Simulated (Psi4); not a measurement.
# MP2.5/aug-pcseg-1 (density fitting for correlation) run of ZnH2 (SMILES [ZnH2]), part 2 of 2

Psi4 1.11.

## Step 3: The doublet cation

job.in

```
memory 1.6 GB

molecule {
  1 2
  Zn    -0.003700    -0.021600    -0.004400
  H      0.590600     1.324200     0.465500
  H     -0.597900    -1.367400    -0.474400
  no_reorient
  no_com
}

set reference uhf
set scf_type direct
set freeze_core true
set mp_type df

E, wfn = energy('mp2.5/aug-pcseg-1', return_wfn=True)
```

The run is started by

```bash
psi4 -n 1 job.in job.out
```

job.out:

```text
Psi4 1.11 release

   => Loading Basis Set <=

    Name: AUG-PCSEG-1
    Role: ORBITAL
    Keyword: BASIS

         ---------------------------------------------------------
                                   SCF
                              UHF Reference
                        1 Threads,   1525 MiB Core
         ---------------------------------------------------------

  ==> Geometry <==

    Molecular point group: c1
    Full point group: C1

    Geometry (in Angstrom), charge = 1, multiplicity = 2:

       Center              X                  Y                   Z               Mass
    ------------   -----------------  -----------------  -----------------  -----------------
         ZN          -0.003700000000    -0.021600000000    -0.004400000000    63.929142010000
         H            0.590600000000     1.324200000000     0.465500000000     1.007825032230
         H           -0.597900000000    -1.367400000000    -0.474400000000     1.007825032230

  Running in c1 symmetry.

  Rotational constants: A =   7632.58883  B =      3.48414  C =      3.48255 [cm^-1]
  Rotational constants: A = 228819256.51254  B = 104451.81878  C = 104404.16056 [MHz]
  Nuclear repulsion =   20.729909730469121

  Charge       = 1
  Multiplicity = 2
  Electrons    = 31
  Nalpha       = 16
  Nbeta        = 15

  ==> Algorithm <==

  SCF Algorithm Type is DIRECT.
  DIIS enabled.
  MOM disabled.
  Fractional occupation disabled.
  Guess Type is SAD.
  Energy threshold   = 1.00e-08
  Density threshold  = 1.00e-08
  Integral threshold = 1.00e-12

  ==> Primary Basis <==

  Basis Set: AUG-PCSEG-1
    Blend: AUG-PCSEG-1
    Number of shells: 25
    Number of basis functions: 65
    Number of Cartesian functions: 74
    Spherical Harmonics?: true
    Max angular momentum: 3

   => Loading Basis Set <=

    Name: (AUG-PCSEG-1 AUX)
    Role: JKFIT
    Keyword: DF_BASIS_SCF

  Starting with a DF guess...

  ==> Integral Setup <==

  DFHelper Memory: AOs need 0.011 GiB; user supplied 1.118 GiB.
  SCF_SUBTYPE=INCORE selected. In-core MEM_DF algorithm will be used.
  Using in-core AOs.

  ==> MemDFJK: Density-Fitted J/K Matrices <==

    J tasked:                   Yes
    K tasked:                   Yes
    wK tasked:                   No
    Memory [MiB]:              1144
    Algorithm:                 Core
    Schwarz Cutoff:           1E-12
    Mask sparsity (%):       0.0000
    Fitting Condition:        1E-10

   => Auxiliary Basis Set <=

  Basis Set: (AUG-PCSEG-1 AUX)
    Blend: DEF2-UNIVERSAL-JKFIT
    Number of shells: 70
    Number of basis functions: 300
    Number of Cartesian functions: 417
    Spherical Harmonics?: true
    Max angular momentum: 6

  Minimum eigenvalue in the overlap matrix is 1.7491312962E-03.
  Reciprocal condition number of the overlap matrix is 3.2452644312E-04.
    Using symmetric orthogonalization.

  ==> Pre-Iterations <==

  SCF Guess: Superposition of Atomic Densities via on-the-fly atomic UHF (no occupation information).

   -------------------------
    Irrep   Nso     Nmo
   -------------------------
     A         65      65
   -------------------------
    Total      65      65
   -------------------------

  ==> Iterations <==

                           Total Energy        Delta E     RMS |[F,P]|

   @DF-UHF iter SAD: -1774.46909788477251   -1.77447e+03   0.00000e+00
   @DF-UHF iter   1: -1777.13970595387173   -2.67061e+00   2.52539e-02 DIIS/ADIIS
   @DF-UHF iter   2: -1775.45330923806932    1.68640e+00   5.17782e-02 DIIS/ADIIS
   @DF-UHF iter   3: -1778.31293938335784   -2.85963e+00   1.67301e-03 DIIS/ADIIS
   @DF-UHF iter   4: -1778.32688719142061   -1.39478e-02   6.68189e-04 DIIS/ADIIS
   @DF-UHF iter   5: -1778.33066906153363   -3.78187e-03   2.74216e-04 DIIS/ADIIS
   @DF-UHF iter   6: -1778.33151412220900   -8.45061e-04   7.31636e-05 DIIS
   @DF-UHF iter   7: -1778.33157460695338   -6.04847e-05   1.21018e-05 DIIS
   @DF-UHF iter   8: -1778.33157526944410   -6.62491e-07   2.70266e-06 DIIS
   @DF-UHF iter   9: -1778.33157530678795   -3.73439e-08   3.98209e-07 DIIS
   @DF-UHF iter  10: -1778.33157530774406   -9.56106e-10   6.39342e-08 DIIS
   @DF-UHF iter  11: -1778.33157530776407   -2.00089e-11   1.42882e-08 DIIS
   @DF-UHF iter  12: -1778.33157530776498   -9.09495e-13   2.44714e-09 DIIS

  DF guess converged.

  ==> DirectJK: Integral-Direct J/K Matrices <==

    J tasked:                  Yes
    K tasked:                  Yes
    wK tasked:                  No
    Integrals threads:           1
    Screening Type:           CSAM
    Screening Cutoff:        1E-12
    Incremental Fock:           No

   @UHF iter  13: -1778.33166071746678   -1.77833e+03   1.24946e-06 DIIS
   @UHF iter  14: -1778.33166072031213   -2.84535e-09   2.43388e-07 DIIS
   @UHF iter  15: -1778.33166072042718   -1.15051e-10   1.41532e-07 DIIS
   @UHF iter  16: -1778.33166072045788   -3.06954e-11   3.21543e-08 DIIS
   @UHF iter  17: -1778.33166072046129   -3.41061e-12   6.82177e-09 DIIS
  Energy and wave function converged.

  ==> Post-Iterations <==

   @Spin Contamination Metric:   1.123342101E-01
   @S^2 Expected:                7.500000000E-01
   @S^2 Observed:                8.623342101E-01
   @S   Expected:                5.000000000E-01
   @S   Observed:                5.000000000E-01

    Orbital Energies [Eh]
    ---------------------

    Alpha Occupied:

       1A   -353.463983     2A    -44.559334     3A    -39.156199
       4A    -39.156199     5A    -39.154642     6A     -5.925641
       7A     -4.157885     8A     -4.148786     9A     -4.148786
      10A     -1.128270    11A     -1.099346    12A     -1.099346
      13A     -1.099113    14A     -1.099113    15A     -0.821463
      16A     -0.808943

    Alpha Virtual:

      17A     -0.150376    18A     -0.150376    19A     -0.124391
      20A     -0.089128    21A     -0.071375    22A     -0.027270
      23A     -0.006043    24A     -0.006043    25A      0.055787
      26A      0.057114    27A      0.065603    28A      0.065603
      29A      0.068279    30A      0.068279    31A      0.081268
      32A      0.179847    33A      0.179847    34A      0.198851
      35A      0.222423    36A      0.222423    37A      0.370093
      38A      0.395855    39A      0.448507    40A      0.507437
      41A      0.507437    42A      0.521606    43A      0.521606
      44A      0.559233    45A      0.562653    46A      0.562653
      47A      0.906454    48A      0.906454    49A      0.962637
      50A      0.962637    51A      1.257281    52A      1.411988
      53A      1.997777    54A      1.997777    55A      2.294815
      56A      2.294815    57A      2.416886    58A      2.752339
      59A      5.824799    60A      5.824799    61A      5.825098
      62A      5.825098    63A      5.834431    64A      5.834431
      65A      5.897410

    Beta Occupied:

       1A   -353.464417     2A    -44.560552     3A    -39.156171
       4A    -39.156171     5A    -39.152754     6A     -5.928168
       7A     -4.150973     8A     -4.150973     9A     -4.149276
      10A     -1.100834    11A     -1.100834    12A     -1.099278
      13A     -1.099278    14A     -1.098971    15A     -0.648024

    Beta Virtual:

      16A     -0.333999    17A     -0.159672    18A     -0.159672
      19A     -0.093731    20A     -0.072120    21A     -0.064036
      22A     -0.009971    23A      0.004932    24A      0.004932
      25A      0.056986    26A      0.061354    27A      0.061354
      28A      0.072332    29A      0.072706    30A      0.072706
      31A      0.092758    32A      0.172745    33A      0.172745
      34A      0.219690    35A      0.229142    36A      0.229142
      37A      0.379114    38A      0.435177    39A      0.489586
      40A      0.510762    41A      0.510762    42A      0.516240
      43A      0.516240    44A      0.591710    45A      0.591710
      46A      0.625044    47A      0.898575    48A      0.898575
      49A      0.978939    50A      0.978939    51A      1.310096
      52A      1.481000    53A      2.073425    54A      2.073425
      55A      2.361656    56A      2.361656    57A      2.484637
      58A      2.810886    59A      5.824250    60A      5.824250
      61A      5.824378    62A      5.824378    63A      5.834010
      64A      5.834010    65A      5.898521

    Final Occupation by Irrep:
              A
    DOCC [    15 ]
    SOCC [     1 ]
    NA   [    16 ]
    NB   [    15 ]

  @UHF Final Energy: -1778.33166072046129

   => Energetics <=

    Nuclear Repulsion Energy =             20.7299097304691209
    One-Electron Energy =               -2517.0794172965497637
    Two-Electron Energy =                 718.0178468456193741
    Total Energy =                      -1778.3316607204615138

  UHF NO Occupations:
  HONO-2 :   14  A 1.9999445
  HONO-1 :   15  A 1.9422695
  HONO-0 :   16  A 1.0000000
  LUNO+0 :   17  A 0.0577305
  LUNO+1 :   18  A 0.0000555
  LUNO+2 :   19  A 0.0000175
  LUNO+3 :   20  A 0.0000175

Computation Completed

Properties will be evaluated at   0.000000,   0.000000,   0.000000 [a0]

Properties computed using the SCF density matrix

 Multipole Moments:

 ------------------------------------------------------------------------------------
     Multipole            Electronic (a.u.)      Nuclear  (a.u.)        Total (a.u.)
 ------------------------------------------------------------------------------------

 L = 1.  Multiply by 2.5417464519 to convert [e a0] to [Debye]
 Dipole X            :          0.2165684           -0.2235546           -0.0069862
 Dipole Y            :          1.2654099           -1.3061787           -0.0407688
 Dipole Z            :          0.2579808           -0.2662624           -0.0082816
 Magnitude           :                                                    0.0421840

 ------------------------------------------------------------------------------------

	total time  =          4 seconds =       0.07 minutes
  Constructing Basis Sets for DFOCC...

   => Loading Basis Set <=

    Name: (AUG-PCSEG-1 AUX)
    Role: JKFIT
    Keyword: DF_BASIS_SCF

   => Loading Basis Set <=

    Name: (AUG-PCSEG-1 AUX)
    Role: RIFIT
    Keyword: DF_BASIS_CC

  Module DFOCC Options:
  ----------------------------------------------------------------------------
  ACTIVE                        => (empty)
  BASIS_RELATIVISTIC            => (empty)
  BENCH                         => (empty)
  CC_DIIS_MAX_VECS              => (empty)
  CC_DIIS_MIN_VECS              => (empty)
  CC_LAMBDA                     => (empty)
  CC_MAXITER                    => (empty)
  CC_TYPE                       => (empty)
  CHOLESKY                      => FALSE           !
  CHOLESKY_TOLERANCE            => (empty)
  CI_TYPE                       => (empty)
  COMPUT_S2                     => (empty)
  CUBEPROP_BASIS_FUNCTIONS      => (empty)
  CUBEPROP_FILEPATH             => (empty)
  CUBEPROP_ISOCONTOUR_THRESHOLD => (empty)
  CUBEPROP_ORBITALS             => (empty)
  CUBEPROP_TASKS                => (empty)
  CUBIC_BASIS_TOLERANCE         => (empty)
  CUBIC_BLOCK_MAX_POINTS        => (empty)
  CUBIC_GRID_OVERAGE            => (empty)
  CUBIC_GRID_SPACING            => (empty)
  CUTOFF                        => (empty)
  DDX                           => (empty)
  DEBUG                         => (empty)
  DERTYPE                       => (empty)
  DF_BASIS_CC                   => (empty)
  DIE_IF_NOT_CONVERGED          => (empty)
  DKH_ORDER                     => (empty)
  DOCC                          => (empty)
  DO_DIIS                       => (empty)
  DO_LEVEL_SHIFT                => (empty)
  DO_SCS                        => FALSE           !
  DO_SOS                        => FALSE           !
  E3_SCALE                      => (empty)
  EKT_IP                        => (empty)
  EXTERNAL_POTENTIAL_SYMMETRY   => (empty)
  E_CONVERGENCE                 => 1e-06           !
  FREEZE_CORE                   => TRUE            !
  FREEZE_CORE_POLICY            => (empty)
  FROZEN_DOCC                   => (empty)
  FROZEN_UOCC                   => (empty)
  HESS_TYPE                     => (empty)
  INTEGRAL_CUTOFF               => (empty)
  INTEGRAL_PACKAGE              => (empty)
  LEVEL_SHIFT                   => (empty)
  LINEQ_SOLVER                  => (empty)
  LITERAL_CFOUR                 => (empty)
  LS_THC_BASIS_TOLERANCE        => (empty)
  LS_THC_DF                     => (empty)
  LS_THC_PRUNING_SCHEME         => (empty)
  LS_THC_RADIAL_POINTS          => (empty)
  LS_THC_SPHERICAL_POINTS       => (empty)
  LS_THC_S_EPSILON              => (empty)
  LS_THC_WEIGHTS_TOLERANCE      => (empty)
  MAT_NUM_COLUMN_PRINT          => (empty)
  MAX_MOGRAD_CONVERGENCE        => (empty)
  MAX_RADIAL_MOMENT             => (empty)
  MBIS_D_CONVERGENCE            => (empty)
  MBIS_MAXITER                  => (empty)
  MBIS_PRUNING_SCHEME           => (empty)
  MBIS_RADIAL_POINTS            => (empty)
  MBIS_SPHERICAL_POINTS         => (empty)
  MOLDEN_WITH_VIRTUAL           => (empty)
  MOLDEN_WRITE                  => (empty)
  MO_DIIS_NUM_VECS              => (empty)
  MO_MAXITER                    => (empty)
  MO_STEP_MAX                   => (empty)
  MP2_AMP_TYPE                  => (empty)
  MP2_OS_SCALE                  => (empty)
  MP2_SOS_SCALE                 => (empty)
  MP2_SOS_SCALE2                => (empty)
  MP2_SS_SCALE                  => (empty)
  MP2_TYPE                      => (empty)
  MP_TYPE                       => DF              !
  NAT_ORBS                      => FALSE           !
  NUM_FROZEN_DOCC               => (empty)
  NUM_FROZEN_UOCC               => (empty)
  NUM_GPUS                      => (empty)
  OCC_ORBS_PRINT                => (empty)
  OEPROP                        => (empty)
  OO_SCALE                      => (empty)
  OPT_METHOD                    => (empty)
  ORBITAL_OPTIMIZER_PACKAGE     => (empty)
  ORB_OPT                       => FALSE           !
  ORB_RESP_SOLVER               => (empty)
  ORTH_TYPE                     => (empty)
  PARENT_SYMMETRY               => (empty)
  PCG_BETA_TYPE                 => (empty)
  PCG_CONVERGENCE               => (empty)
  PCG_MAXITER                   => (empty)
  PCM                           => (empty)
  PE                            => (empty)
  PPL_TYPE                      => (empty)
  PRINT                         => (empty)
  PRINT_NOONS                   => (empty)
  PROPERTIES                    => (empty)
  PROPERTIES_ORIGIN             => (empty)
  PUREAM                        => (empty)
  QCHF                          => (empty)
  QC_MODULE                     => (empty)
  RAS1                          => (empty)
  RAS2                          => (empty)
  RAS3                          => (empty)
  RAS4                          => (empty)
  READ_SCF_3INDEX               => (empty)
  REGULARIZATION                => (empty)
  REG_PARAM                     => (empty)
  RELATIVISTIC                  => (empty)
  REMP_A                        => (empty)
  RESTRICTED_DOCC               => (empty)
  RESTRICTED_UOCC               => (empty)
  RMS_MOGRAD_CONVERGENCE        => (empty)
  R_CONVERGENCE                 => (empty)
  SCF_TYPE                      => DIRECT          !
  SCREENING                     => (empty)
  SCS_TYPE                      => (empty)
  SOCC                          => (empty)
  SOS_TYPE                      => (empty)
  TRIPLES_IABC_TYPE             => (empty)
  WFN                           => (empty)
  WFN_TYPE                      => DF-OMP2.5       !
  WRITER_FILE_LABEL             => (empty)
  ZORA_BASIS_TOLERANCE          => (empty)
  ZORA_NR_DEBUG                 => (empty)
  ZORA_PRUNING_SCHEME           => (empty)
  ZORA_RADIAL_POINTS            => (empty)
  ZORA_SPHERICAL_POINTS         => (empty)

	For this residual convergence, default PCG convergence is:     1.00e-07
	For this energy convergence, default residual convergence is:     3.16e-07

 ==============================================================================
 ==============================================================================
 ==============================================================================

                    DF-MP2.5

 ==============================================================================
 ==============================================================================
 ==============================================================================

	MO spaces...

	 FC   AOCC   BOCC  AVIR   BVIR   FV
	------------------------------------------
	  9     7     6    49     50     0

	Number of basis functions in the DF-CC basis: 198

	Total memory requirement for DF+CC int:      7.81 MB

	Computing DF-MP2 energy ...
	=======================================================================
	Nuclear Repulsion Energy (a.u.)    :    20.72990973046912
	DF-HF Energy (a.u.)                : -1778.33166072046129
	REF Energy (a.u.)                  : -1778.33166072046129
	Alpha-Alpha Contribution (a.u.)    :    -0.04460402879662
	Alpha-Beta Contribution (a.u.)     :    -0.16363632840774
	Beta-Beta Contribution (a.u.)      :    -0.04551140833616
	Scaled_SS Correlation Energy (a.u.):    -0.03003847904426
	Scaled_OS Correlation Energy (a.u.):    -0.19636359408928
	DF-SCS-MP2 Total Energy (a.u.)     : -1778.55806279359467
	DF-SOS-MP2 Total Energy (a.u.)     : -1778.54438794739144
	DF-SCS(N)-MP2 Total Energy (a.u.)  : -1778.49026388981497
	DF-MP2 Correlation Energy (a.u.)   :    -0.25375176554052
	DF-MP2 Total Energy (a.u.)         : -1778.58541248600181
	=======================================================================

	=======================================================================
	================ MP2.5 FINAL RESULTS ==================================
	=======================================================================
	Nuclear Repulsion Energy (a.u.)    :    20.72990973046912
	SCF Energy (a.u.)                  : -1778.33166072046129
	REF Energy (a.u.)                  : -1778.33166072046129
	Alpha-Alpha Contribution (a.u.)    :    -0.04178711332334
	Alpha-Beta Contribution (a.u.)     :    -0.16101567741557
	Beta-Beta Contribution (a.u.)      :    -0.04261602978447
	DF-MP3 Correlation Energy (a.u.)   :    -0.23708587550618
	DF-MP3 Total Energy (a.u.)         : -1778.56874659596747
	DF-MP2.5 Correlation Energy (a.u.) :    -0.24541882052337
	DF-MP2.5 Total Energy (a.u.)       : -1778.57707954098464
	=======================================================================

	total time  =          0 seconds =       0.00 minutes

    Psi4 run time: 0:00:03.91
```

It took 5.4 s on 1 thread of Intel Xeon Platinum 8259CL at 2.50GHz (Skylake/Cascade Lake), shared host; peak memory 0.21 GiB.

## Step 4: Summary of results

The summary covers parts 1 to 2.

Level: MP2.5/aug-pcseg-1 (density fitting for correlation), 9 core orbitals frozen.

| quantity | value |
| --- | --- |
| singlet ZnH2: total energy | -1778.97246 Eh |
| singlet ZnH2: HOMO energy (Hartree–Fock orbitals) | -10.90 eV |
| singlet ZnH2: LUMO energy (Hartree–Fock orbitals) | 0.73 eV |
| singlet ZnH2: HOMO–LUMO gap (Hartree–Fock orbitals) | 11.63 eV |
| singlet ZnH2: correlation energy (9 core orbitals frozen) | -275.8 mEh |
| doublet cation: total energy | -1778.57708 Eh |
| doublet cation: HOMO energy (Hartree–Fock orbitals) (highest over α and β) | -17.63 eV |
| doublet cation: LUMO energy (Hartree–Fock orbitals) (lowest over α and β) | -9.09 eV |
| doublet cation: correlation energy (9 core orbitals frozen) | -245.4 mEh |
| doublet cation: ⟨S²⟩ of the reference determinant | 0.862 |
| vertical ionisation energy (to the doublet cation) | 10.759 eV |

The vertical ionisation energy comes to 10.76 eV (1038 kJ/mol). ⟨S²⟩ (doublet cation) is 0.86 where a pure doublet has 0.75: the reference is spin-contaminated.
